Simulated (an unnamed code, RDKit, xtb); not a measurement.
# C4H11PSSi: ranking a sample of isomers

A sample of isomers of C4H11PSSi is drawn. Aim: find which of them has the lowest free energy at 298.15 K, then its properties. The sample is small against all isomers, and the most stable one of this formula need not be in it.

Plan: many cheap relaxations first (GFN2-xTB), then density-functional screening, relaxation at PBE0-D3(BJ)/def2-SVP, vibrations (at GFN2-xTB) and a final energy. The numbers are computed, not measured.

### 1 Drawing up candidates

Isomers were taken from a list of plausible structures; this is a sample, not all of them. That gives 10 candidates.

| label | SMILES | spin |
| --- | --- | --- |
| c145 | C/C=C/[Si@H](P)SC | singlet |
| c154 | CC[P@@]1(=S)C[C@H]1[SiH3] | singlet |
| c391 | C=CC[Si@H](P)SC | singlet |
| c393 | P[SiH]1CCSCC1 | singlet |
| c548 | CS[Si@H](P)C1CC1 | singlet |
| c602 | P[SiH2]SC1CCC1 | singlet |
| c605 | C=CS[Si@H](P)CC | singlet |
| c658 | C=C(C)[Si@H](P)SC | singlet |
| c820 | [SiH3]P1CCSCC1 | singlet |
| c882 | C=C(C)S[Si@H](C)P | singlet |

Candidates are built by distance geometry, with a force field where one applies, in up to four conformers (letters a to d).

**Question.** With final energies at CCSD(T)/def2-SVP + MP2/def2-TZVPP - MP2/def2-SVP, which structure will this search put lowest in free energy, and by what margin?

| quantity | value |
| --- | --- |
| lowest structure found | C=C(C)S[Si@H](C)P, singlet |
| next finalist | C/C=C/[Si@H](P)SC, singlet, 2.7 kcal/mol higher in G |
| share at equilibrium, among the finalists | 98.9 % |

The lowest structure found is `C=C(C)S[Si@H](C)P`. The margin, 2.7 kcal/mol, is modest. MP2/def2-SVP already puts its bonding pattern lowest among the structures in one piece; GFN2-xTB favours the singlet P[SiH2]SC1CCC1 (c602b, not a finalist); HF/STO-3G favours the singlet P[SiH]1CCSCC1 (c393a, not a finalist); r2SCAN-D4/def2-SVP and PBE0-D3(BJ)/def2-SVP favour the singlet P[SiH]1CCSCC1; HF/def2-SVP favours the singlet C/C=C/[Si@H](P)SC. 18 minima inside the window were never screened. Lowest found is not proven lowest: the search is finite, and each finalist counts with one conformer. Only 10 drawn patterns were tried, so whole families of isomers are missing, and the result ranks this sample alone.

One program was a development build of the unnamed code.
